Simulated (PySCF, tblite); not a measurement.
**C4H7FGeO2: geometry, infrared bands and NMR shifts**

Aim: predict the infrared bands and NMR shifts of C4H7FGeO2 (`O=C1C[O][GeH2][C@@H]1CF`).

The runs use tblite 0.8.0 and PySCF 2.14.0, with density-fitted response routines of our own; the level of theory stands in each step. All values are computed, except where a source is named. Atoms count from 0, in the outputs and in this text.

### Step 1. The molecule as given

15 atoms, charge 0, multiplicity 1; geometry from: force field or distance geometry start.

Bonds of the start (Å): O0–C1 1.22, C1–C2 1.50, C2–O3 1.39, O3–Ge4 1.80, Ge4–C5 1.97, C5–C6 1.51, C6–F7 1.40, C5–C1 1.50, C2–H8 1.11, C2–H9 1.11, Ge4–H10 1.52, Ge4–H11 1.55, C5–H12 1.11, C6–H13 1.11, C6–H14 1.10.

### Step 2. Geometry optimisation with GFN2-xTB

Job settings and geometry (Å):

```
{"job": {"kind": "relax", "xc": "GFN2-xTB", "basis": "xTB"}, "charge": 0, "multiplicity": 1}
O     -0.700100    -1.710800    -1.286200
C     -0.739900    -0.830100    -0.442600
C     -1.904200    -0.002200     0.002900
O     -1.682000     1.303700    -0.407400
Ge     0.026300     1.569500     0.089100
C      0.379700    -0.336800     0.428800
C      1.715300    -0.751100    -0.129000
F      2.754100    -0.286800     0.680900
H     -2.796600    -0.438000    -0.486700
H     -1.982000    -0.127900     1.099300
H      0.189300     2.435800     1.324900
H      0.867300     2.029600    -1.131400
H      0.229800    -0.552900     1.502400
H      1.758900    -1.859300    -0.095000
H      1.879600    -0.434800    -1.171900
```

On the command line:

```
OMP_NUM_THREADS=1 python probes_run.py task.json out
```

This one command runs all jobs of the session in turn.

Log:

```text
step      E/eV     max force
  0    -731.90591    2.351
  1    -732.06383    2.397
  2    -732.15436    1.148
  3    -732.21213    0.544
  4    -732.24904    0.498
  5    -732.27618    0.468
  6    -732.30595    0.396
  7    -732.33037    0.339
  8    -732.35112    0.282
  9    -732.36748    0.336
 10    -732.38119    0.301
 11    -732.39269    0.267
 12    -732.40347    0.249
 13    -732.41414    0.329
 14    -732.42428    0.318
 15    -732.43394    0.258
 16    -732.44322    0.257
 17    -732.45160    0.291
 18    -732.45965    0.294
 19    -732.46864    0.251
 20    -732.47923    0.353
 21    -732.49133    0.421
 22    -732.50374    0.355
 23    -732.51475    0.251
 24    -732.52379    0.255
 25    -732.53166    0.242
 26    -732.53751    0.193
 27    -732.53993    0.234
 28    -732.54006    0.565
 29    -732.54401    0.180
 30    -732.54585    0.108
 31    -732.54902    0.148
 32    -732.55073    0.151
 33    -732.55260    0.100
 34    -732.55447    0.088
 35    -732.55662    0.109
 36    -732.55833    0.118
 37    -732.55948    0.088
 38    -732.56023    0.071
 39    -732.56094    0.088
 40    -732.56179    0.099
 41    -732.56275    0.110
 42    -732.56369    0.074
 43    -732.56447    0.061
 44    -732.56522    0.062
 45    -732.56609    0.071
 46    -732.56688    0.070
 47    -732.56764    0.062
 48    -732.56833    0.067
 49    -732.56897    0.070
 50    -732.56952    0.072
 51    -732.57002    0.054
 52    -732.57052    0.062
 53    -732.57102    0.069
 54    -732.57140    0.059
 55    -732.57167    0.045
 56    -732.57188    0.043
 57    -732.57212    0.052
 58    -732.57235    0.047
 59    -732.57252    0.034
 60    -732.57265    0.030
 61    -732.57279    0.033
 62    -732.57296    0.036
 63    -732.57314    0.034
 64    -732.57331    0.032
 65    -732.57350    0.044
 66    -732.57376    0.053
 67    -732.57410    0.055
 68    -732.57448    0.048
 69    -732.57485    0.045
 70    -732.57521    0.055
 71    -732.57557    0.056
 72    -732.57591    0.049
 73    -732.57621    0.044
 74    -732.57650    0.047
 75    -732.57681    0.051
 76    -732.57712    0.047
 77    -732.57733    0.036
 78    -732.57742    0.041
 79    -732.57756    0.028
 80    -732.57768    0.028
 81    -732.57780    0.026
 82    -732.57787    0.024
 83    -732.57796    0.029
 84    -732.57805    0.034
 85    -732.57819    0.031
 86    -732.57834    0.024
 87    -732.57844    0.028
 88    -732.57852    0.030
 89    -732.57863    0.033
 90    -732.57877    0.032
 91    -732.57890    0.026
 92    -732.57899    0.019
 93    -732.57904    0.018
 94    -732.57908    0.019
 95    -732.57915    0.023
 96    -732.57921    0.017
 97    -732.57924    0.012
 98    -732.57925    0.009
```

Step by step: (not every step is listed)

```
step  energy from step 0 (eV)  largest force (eV/Å)
   0                   0.0000                2.3506
   1                  -0.1579                2.3972
   2                  -0.2485                1.1477
   3                  -0.3062                0.5440
   4                  -0.3431                0.4982
   5                  -0.3703                0.4684
   6                  -0.4000                0.3960
   7                  -0.4245                0.3390
   8                  -0.4452                0.2821
  16                  -0.5373                0.2570
  24                  -0.6179                0.2548
  32                  -0.6448                0.1514
  40                  -0.6559                0.0991
  48                  -0.6624                0.0674
  56                  -0.6660                0.0430
  64                  -0.6674                0.0321
  72                  -0.6700                0.0486
  80                  -0.6718                0.0284
  88                  -0.6726                0.0296
  93                  -0.6731                0.0177
  94                  -0.6732                0.0191
  95                  -0.6732                0.0228
  96                  -0.6733                0.0175
  97                  -0.6733                0.0124
  98                  -0.6733                0.0086
```

Distances of close pairs at the start and the end, largest changes first:

```csv
bond,before (Å),after (Å),change (Å)
Ge4–H11,1.552,1.511,-0.041
Ge4–C5,1.968,1.994,+0.026
C1–C2,1.496,1.519,+0.023
Ge4–H10,1.518,1.500,-0.018
C6–F7,1.397,1.379,-0.018
C2–O3,1.387,1.405,+0.018
O0–C1,1.220,1.203,-0.017
C6–H13,1.110,1.094,-0.016
```

The end geometry stands in the next job.

### Step 3. Vibrational analysis with GFN2-xTB

Job settings and geometry (Å):

```
{"job": {"kind": "ir", "xc": "GFN2-xTB", "basis": "xTB"}, "charge": 0, "multiplicity": 1}
O     -0.813033    -2.039792    -0.663452
C     -0.770005    -0.938062    -0.181849
C     -1.960913     0.004800    -0.149319
O     -1.617158     1.331461     0.158749
Ge     0.144534     1.633909     0.245916
C      0.472489    -0.325344     0.417102
C      1.752942    -0.842263    -0.208940
F      2.769348     0.033806     0.107638
H     -2.455548    -0.039012    -1.126366
H     -2.676047    -0.361892     0.597670
H      0.330631     2.507066     1.450965
H      0.635428     2.292566    -1.022364
H      0.461311    -0.557979     1.488469
H      2.040380    -1.829205     0.164203
H      1.681224    -0.862068    -1.300336
```

Log:

```text
mode    cm-1     km/mol
  1      37.5      6.60
  2      47.7      2.94
  3     109.8     15.25
  4     124.1     10.11
  5     219.2      2.76
  6     275.1     13.87
  7     380.1     20.98
  8     430.4      1.66
  9     444.3     19.20
 10     503.8     69.57
 11     528.7     27.70
 12     566.1     28.85
 13     576.2     44.96
 14     615.0     52.80
 15     671.1    127.39
 16     802.2    189.02
 17     845.1      4.56
 18     908.3      9.17
 19     951.7     26.13
 20    1017.9     73.89
 21    1053.5     13.02
 22    1074.3     87.58
 23    1089.2     21.08
 24    1125.9     82.13
 25    1171.6     17.72
 26    1180.0     65.09
 27    1238.1     33.48
 28    1272.7      2.25
 29    1308.2     18.87
 30    1439.7     13.06
 31    1449.6      2.02
 32    1770.7    344.06
 33    1906.1    240.79
 34    2007.0    403.36
 35    2895.4      2.37
 36    2897.4     21.17
 37    2923.4     25.74
 38    2957.7     20.47
 39    2962.1     19.67
```

Which atoms move in the most intense modes:

```csv
cm⁻¹,km/mol,atoms
671,127.4,"H10 21 %, O3 14 %, C2 14 %"
802,189.0,"H10 52 %, H11 46 %"
1018,73.9,"C6 46 %, F7 32 %"
1074,87.6,"H12 43 %, C5 18 %, C2 10 %"
1126,82.1,"H12 28 %, C6 16 %, C1 16 %, C5 11 %"
1771,344.1,"C1 61 %, O0 38 %"
1906,240.8,H11 90 %
2007,403.4,H10 90 %
```

### Step 4. Shielding tensors: PBE0/pcSseg-1

Same as in step 3 but for these lines:

```diff
@@ -1,2 +1,2 @@
-{"job": {"kind": "ir", "xc": "GFN2-xTB", "basis": "xTB"}, "charge": 0, "multiplicity": 1}
+{"job": {"kind": "nmr", "xc": "PBE0", "basis": "pcSseg-1"}, "charge": 0, "multiplicity": 1}
 O     -0.813033    -2.039792    -0.663452
```

Level: GIAO PBE0/pcSseg-1 NMR shielding, non-relativistic, gas phase.

Log:

```text
coarse grid: 61104 points
cycle   1  E = -2482.7092789856  dE =  5.999e-01  |g| = 1.379e+00  |ddm| = 3.651e+00
cycle   2  E = -2482.0474128667  dE =  6.619e-01  |g| = 2.313e+00  |ddm| = 2.891e+00
cycle   3  E = -2482.9395437220  dE = -8.921e-01  |g| = 3.853e-01  |ddm| = 2.292e+00
cycle   4  E = -2482.9633036141  dE = -2.376e-02  |g| = 1.295e-01  |ddm| = 3.420e-01
cycle   5  E = -2482.9655400612  dE = -2.236e-03  |g| = 4.644e-02  |ddm| = 1.138e-01
cycle   6  E = -2482.9659035647  dE = -3.635e-04  |g| = 1.060e-02  |ddm| = 4.201e-02
cycle   7  E = -2482.9659227300  dE = -1.917e-05  |g| = 2.075e-03  |ddm| = 1.015e-02
cycle   8  E = -2482.9659234579  dE = -7.279e-07  |g| = 7.046e-04  |ddm| = 2.030e-03
final grid: 129496 points
cycle   9  E = -2482.9659731646  dE =  8.228e-08  |g| = 1.136e-03  |ddm| = 1.879e-03
cycle  10  E = -2482.9659727075  dE =  4.572e-07  |g| = 1.993e-03  |ddm| = 2.074e-03
cycle  11  E = -2482.9659733610  dE = -6.536e-07  |g| = 2.409e-04  |ddm| = 1.454e-03
cycle  12  E = -2482.9659733710  dE = -9.991e-09  |g| = 1.758e-05  |ddm| = 1.876e-04
cycle  13  E = -2482.9659733710  dE = -4.320e-11  |g| = 5.794e-06  |ddm| = 1.703e-05
converged SCF energy = -2482.9659733710

GIAO shielding tensors (ppm)
atom      isotropic    diamagn.    paramagn.     s11        s22        s33       span
  0 O     -317.059     399.264    -716.322   -945.812   -393.548    388.184   1333.996
  1 C      -34.883     250.139    -285.022   -104.061    -71.568     70.980    175.041
  2 C      109.043     245.539    -136.496     87.030    102.025    138.072     51.042
  3 O      330.795     402.048     -71.253    278.448    312.851    401.086    122.639
  4 Ge    1307.307    2756.326   -1449.020   1201.323   1243.027   1477.571    276.248
  5 C      139.617     256.422    -116.805    111.558    129.748    177.546     65.988
  6 C      101.347     240.866    -139.519     60.148     80.974    162.918    102.770
  7 F      409.670     473.427     -63.757    349.393    407.257    472.359    122.966
  8 H       27.321      28.249      -0.929     22.872     26.140     32.950     10.078
  9 H       27.210      27.824      -0.613     22.926     25.728     32.976     10.050
 10 H       26.102      28.707      -2.605     19.516     21.346     37.444     17.928
 11 H       26.078      28.630      -2.551     19.685     21.467     37.082     17.397
 12 H       28.279      31.835      -3.556     24.580     27.107     33.149      8.568
 13 H       26.224      28.186      -1.962     21.687     26.595     30.390      8.703
 14 H       26.886      29.305      -2.418     22.906     27.566     30.187      7.280
```

Wall time 57 s (1 thread of Arm Neoverse N1, shared host); peak memory 1 GiB.

Shifts follow as δ = σ(reference) − σ, with reference shieldings (ppm) from runs at the same level and on the same kind of geometry: 1H TMS 31.72, 13C TMS 186.9, 19F CFCl3 170.9, 17O H2O 336.1, 73Ge GeMe4 1331. The references are single molecules in the gas phase, so shifts against H2O, NH3, PH3, H3PO4 or CFCl3 are not on the usual liquid scales and can be off by tens of ppm.

```csv
atoms,environment,σ (ppm),δ (ppm)
C1,ketone carbonyl carbon,-34.9,221.8
C6,sp3 CH2 bonded to F,101.3,85.6
C2,"sp3 CH2 bonded to O, α to a carbonyl",109.0,77.9
C5,"sp3 CH bonded to Ge, α to a carbonyl",139.6,47.3
H11,"hydrogen on a germanium bonded to C, O, in a 5-membered ring",26.08,5.64
H10,"hydrogen on a germanium bonded to C, O, in a 5-membered ring",26.10,5.62
H13,hydrogen on an sp3 CH2 bonded to F,26.22,5.49
H14,hydrogen on an sp3 CH2 bonded to F,26.89,4.83
H9,"hydrogen on an sp3 CH2 bonded to O, α to a carbonyl",27.21,4.51
H8,"hydrogen on an sp3 CH2 bonded to O, α to a carbonyl",27.32,4.40
H12,"hydrogen on an sp3 CH bonded to Ge, α to a carbonyl",28.28,3.44
O0,ketone oxygen,-317.1,653.1
O3,"oxygen bonded to C, Ge, in a 5-membered ring",330.8,5.3
Ge4,"germanium bonded to C, O, 2 H, in a 5-membered ring",1307,24
F7,fluorine on an sp3 carbon,409.7,-238.7
```

The run also stored atomic charges by several schemes (e):

| atoms | Mulliken | IAO | Hirshfeld | ESP fit |
| --- | --- | --- | --- | --- |
| O0 | -0.35 | -0.41 | -0.23 | -0.51 |
| C1 | 0.19 | 0.37 | 0.16 | 0.55 |
| C2 | 0.16 | -0.11 | -0.01 | -0.17 |
| O3 | -0.71 | -0.63 | -0.26 | -0.44 |
| Ge4 | 0.73 | 0.86 | 0.43 | 0.52 |
| C5 | -0.66 | -0.43 | -0.13 | -0.18 |
| C6 | 0.30 | 0.05 | 0.02 | 0.03 |
| F7 | -0.34 | -0.33 | -0.12 | -0.24 |

Mayer bond orders: O0–C1 2.02, C1–C2 0.98, C2–O3 0.93, O3–Ge4 0.81, Ge4–C5 0.84, C5–C6 0.99, C6–F7 0.87, C5–C1 0.88.

Ring of atoms C1, C2, O3, Ge4, C5: NICS(0) -0.3, NICS(1) -1.6, NICS(1)zz -1.3 ppm (means of both faces).

### Step 5. Outcome

| quantity | value |
| --- | --- |
| strongest single infrared mode (GFN2-xTB) | 2007 cm⁻¹, 403 km/mol |
| zero-point energy (GFN2-xTB) | 62.6 kcal/mol |
| 13C shifts against TMS (PBE0/pcSseg-1) | 221.8, 85.6, 77.9, 47.3 ppm |
| 1H shifts against TMS (PBE0/pcSseg-1) | 5.64, 5.62, 5.49, 4.83, 4.51, 4.40, 3.44 ppm |
| 17O shifts against H2O (PBE0/pcSseg-1) | 653.1, 5.3 ppm |
| 73Ge shifts against GeMe4 (PBE0/pcSseg-1) | 24 ppm |
| 19F shifts against CFCl3 (PBE0/pcSseg-1) | -238.7 ppm |

What this shows: The optimisation took 98 steps and gained 0.673 eV; among the close pairs (by a distance rule), Ge4–H11 changed most, from 1.552 to 1.511 Å. No mode is imaginary among the 39: a minimum at this level. The strongest single mode, at 2007 cm⁻¹, moves mainly H10. Unscaled tight-binding wavenumbers are off by several per cent, some by more. Its intensities can rank the bands wrongly. C1 (ketone carbonyl carbon) lies farthest downfield among carbon, at 221.8 ppm; low-lying n→π* states of the double bond to the heteroatom give a large paramagnetic term (-285 ppm). At PBE0/pcSseg-1: The largest span, 1334 ppm, is at O0, where the paramagnetic term is -716 ppm. Spin-orbit coupling is left out, which matters for shieldings and couplings at and beside the heavy atoms.
